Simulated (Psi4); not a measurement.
# InCNClF (SMILES N#[C][In]([F])[Cl]): r2SCAN/def2-SVP (core potential)

What is the energy change on altering one bond length of InCNClF at r2SCAN/def2-SVP (core potential)? 

The results are computed with Psi4 1.11.

### Step 1. The molecule

InCNClF: 5 atoms, total charge 0, spin state singlet. As SMILES, `N#[C][In]([F])[Cl]`. The shape is that of a PBE0-D4/def2-TZVP optimisation.

Bond lengths: N1–C2 1.152 Å, C2–In3 2.082 Å, In3–F4 1.924 Å, In3–Cl5 2.280 Å. Angles: N1–C2–In3 178.9°, C2–In3–F4 118.2°, C2–In3–Cl5 125.8°, F4–In3–Cl5 115.9°.

### Step 2. The energy at r2SCAN/def2-SVP (core potential)

File cclfinn.py:

```python
import psi4

psi4.set_memory('2200 MB')
psi4.set_num_threads(1)
psi4.set_output_file('output.dat', False)

m = psi4.geometry("""
0 1
N     -1.392600     1.451400     1.648800
C     -0.781900     0.784400     0.934900
In     0.330400    -0.389600    -0.376400
F      0.434400    -2.280900    -0.039700
Cl     1.459700     0.361000    -2.209100
units angstrom
symmetry c1
""")

psi4.set_options(dict(puream=True, e_convergence=1e-09, d_convergence=1e-08, scf_type='pk', dft_radial_points=99, dft_spherical_points=590))

result, w = psi4.energy("r2scan/def2-SVP", return_wfn=True)
psi4.oeprop(w, "MAYER_INDICES", "LOWDIN_CHARGES", "DIPOLE")
print('E =', round(result, 9))
for k, v in sorted(psi4.core.scalar_variables().items()):
    print(f'{k:45s} {v:18.10f}')
```

Launch:

```console
python cclfinn.py
```

output.dat:

```text
[...]
    !!!  WARNING: ECP capability is in beta. Please check occupations closely.  !!!
[...]
  Running in c1 symmetry.
[...]
  Nuclear repulsion =  275.341192797407359
[...]
  Multiplicity = 1
[...]
  Nalpha       = 30
  Nbeta        = 30
[...]
    Number of basis functions: 86
[...]
   @RKS iter   1:  -842.51087167493824   -1.20281e+00   7.92976e-03 DIIS/ADIIS
[...]
   @RKS iter  12:  -842.73139204721076   -1.67120e-11   7.29701e-09 DIIS
[...]
    Orbital Energies [Eh]
    ---------------------
    Doubly Occupied:
       1A   -101.192742     2A    -24.465327     3A    -14.205060
       4A    -10.104766     5A     -9.392299     6A     -7.141157
       7A     -7.134508     8A     -7.133646     9A     -4.698288
      10A     -3.107952    11A     -3.099184    12A     -3.097140
      13A     -1.075640    14A     -0.886522    15A     -0.833017
      16A     -0.802824    17A     -0.798289    18A     -0.796189
      19A     -0.788408    20A     -0.757682    21A     -0.503504
      22A     -0.410833    23A     -0.377211    24A     -0.357330
      25A     -0.351345    26A     -0.347232    27A     -0.345857
      28A     -0.334383    29A     -0.325720    30A     -0.318374
[...]
  @RKS Final Energy:  -842.73139204721076
   => Energetics <=
    Nuclear Repulsion Energy =            275.3411927974073592
    One-Electron Energy =               -1782.6432763218112996
    Two-Electron Energy =                 732.2955702370084055
    DFT Exchange-Correlation Energy =     -67.7248787598151694
    Empirical Dispersion Energy =           0.0000000000000000
    VV10 Nonlocal Energy =                  0.0000000000000000
    Total Energy =                       -842.7313920472107611
[...]
 Multipole Moments:
 ------------------------------------------------------------------------------------
     Multipole            Electronic (a.u.)      Nuclear  (a.u.)        Total (a.u.)
 ------------------------------------------------------------------------------------
 L = 1.  Multiply by 2.5417464519 to convert [e a0] to [Debye]
 Dipole X            :         -0.0141710            0.3220593            0.3078882
 Dipole Y            :        -12.0397806           12.0493539            0.0095733
 Dipole Z            :          3.1328164           -3.5816097           -0.4487933
 Magnitude           :                                                    0.5443365
[...]
```

Standard output:

```text
E = -842.731392047
CURRENT ENERGY                                   -842.7313920472
CURRENT REFERENCE ENERGY                         -842.7313920472
DD SOLVATION ENERGY                                 0.0000000000
DFT FUNCTIONAL TOTAL ENERGY                      -842.7313920472
DFT TOTAL ENERGY                                 -842.7313920472
DFT VV10 ENERGY                                     0.0000000000
DFT XC ENERGY                                     -67.7248787598
GRID ELECTRONS ALPHA                               30.0000004802
GRID ELECTRONS BETA                                30.0000004802
GRID ELECTRONS TOTAL                               60.0000009603
NUCLEAR REPULSION ENERGY                          275.3411927974
ONE-ELECTRON ENERGY                             -1782.6432763218
PCM POLARIZATION ENERGY                             0.0000000000
PE ENERGY                                           0.0000000000
SCF ITERATION ENERGY                             -842.7313920472
SCF ITERATIONS                                     12.0000000000
SCF TOTAL ENERGY                                 -842.7313920472
TWO-ELECTRON ENERGY                               732.2955702370
XC GRID RADIAL POINTS                              99.0000000000
XC GRID SPHERICAL POINTS                          590.0000000000
XC GRID TOTAL POINTS                           279220.0000000000
```

Run time: 28 s. Hardware: 1 thread of AMD EPYC 7R43 (Zen 3), shared host; peak memory 0.89 GiB.

### Step 3. The distorted shape

File input.dat:

```
memory 2.2 GB

molecule m {
  N     -1.575799     1.651488     1.862957
  C     -0.781900     0.784400     0.934900
  In     0.330400    -0.389600    -0.376400
  F      0.434400    -2.280900    -0.039700
  Cl     1.459700     0.361000    -2.209100
  symmetry c1
  no_reorient
  no_com
}

set globals {
  puream               true
  e_convergence        1e-09
  d_convergence        1e-08
  scf_type             pk
  dft_radial_points    99
  dft_spherical_points 590
}

energy('r2scan/def2-SVP')
print_variables()
```

Launch:

```console
psi4 -n 1 input.dat output.dat
```

output.dat:

```text
[...]
    !!!  WARNING: ECP capability is in beta. Please check occupations closely.  !!!
[...]
  Running in c1 symmetry.
[...]
  Nuclear repulsion =  267.285799018435910
[...]
  Multiplicity = 1
[...]
  Nalpha       = 30
  Nbeta        = 30
[...]
    Number of basis functions: 86
[...]
   @RKS iter   1:  -842.43708924511873   -1.48348e+00   7.22207e-03 DIIS/ADIIS
[...]
   @RKS iter  14:  -842.60590952053280   -1.25056e-12   1.65282e-09 DIIS
[...]
    Orbital Energies [Eh]
    ---------------------
    Doubly Occupied:
       1A   -101.193505     2A    -24.466347     3A    -14.274289
       4A    -10.172883     5A     -9.393057     6A     -7.141987
       7A     -7.135218     8A     -7.134384     9A     -4.698972
      10A     -3.108186    11A     -3.100189    12A     -3.097966
      13A     -1.076389    14A     -0.833743    15A     -0.809250
      16A     -0.798879    17A     -0.796558    18A     -0.789393
      19A     -0.776189    20A     -0.758366    21A     -0.534733
      22A     -0.424875    23A     -0.376131    24A     -0.358890
      25A     -0.354074    26A     -0.335409    27A     -0.326875
      28A     -0.318758    29A     -0.300074    30A     -0.296988
[...]
  @RKS Final Energy:  -842.60590952053280
   => Energetics <=
    Nuclear Repulsion Energy =            267.2857990184359096
    One-Electron Energy =               -1766.4483098863925079
    Two-Electron Energy =                 724.0116366882048169
    DFT Exchange-Correlation Energy =     -67.4550353407810235
    Empirical Dispersion Energy =           0.0000000000000000
    VV10 Nonlocal Energy =                  0.0000000000000000
    Total Energy =                       -842.6059095205328049
[...]
 Multipole Moments:
 ------------------------------------------------------------------------------------
     Multipole            Electronic (a.u.)      Nuclear  (a.u.)        Total (a.u.)
 ------------------------------------------------------------------------------------
 L = 1.  Multiply by 2.5417464519 to convert [e a0] to [Debye]
 Dipole X            :        -37.3925286           37.6828529            0.2903244
 Dipole Y            :         11.9468027          -11.9163937            0.0304090
 Dipole Z            :         50.9081747          -51.3368687           -0.4286940
 Magnitude           :                                                    0.5186439
[...]
```

Run time: 30 s. Hardware: 1 thread of AMD EPYC 7R43 (Zen 3), shared host; peak memory 1.5 GiB.

### Step 4. Results

Level: r2SCAN/def2-SVP (core potential).

| quantity | value |
| --- | --- |
| first shape: total energy | -842.73139 Eh |
| first shape: dipole moment | 1.38 D |
| first shape: HOMO energy | -8.66 eV |
| first shape: LUMO energy | -3.27 eV |
| first shape: HOMO–LUMO gap | 5.39 eV |
| distorted shape: total energy | -842.60591 Eh |
| distorted shape: dipole moment | 1.32 D |
| distorted shape: HOMO energy | -8.08 eV |
| distorted shape: LUMO energy | -4.17 eV |
| distorted shape: HOMO–LUMO gap | 3.91 eV |
| energy change with the N1–C2 bond stretched from 1.152 to 1.498 Å | 3.415 eV |

In words: With the N1–C2 bond stretched from 1.152 to 1.498 Å the energy rises by 3.41 eV (79 kcal/mol). The first shape isn't relaxed at this level, so the change isn't measured from a minimum.
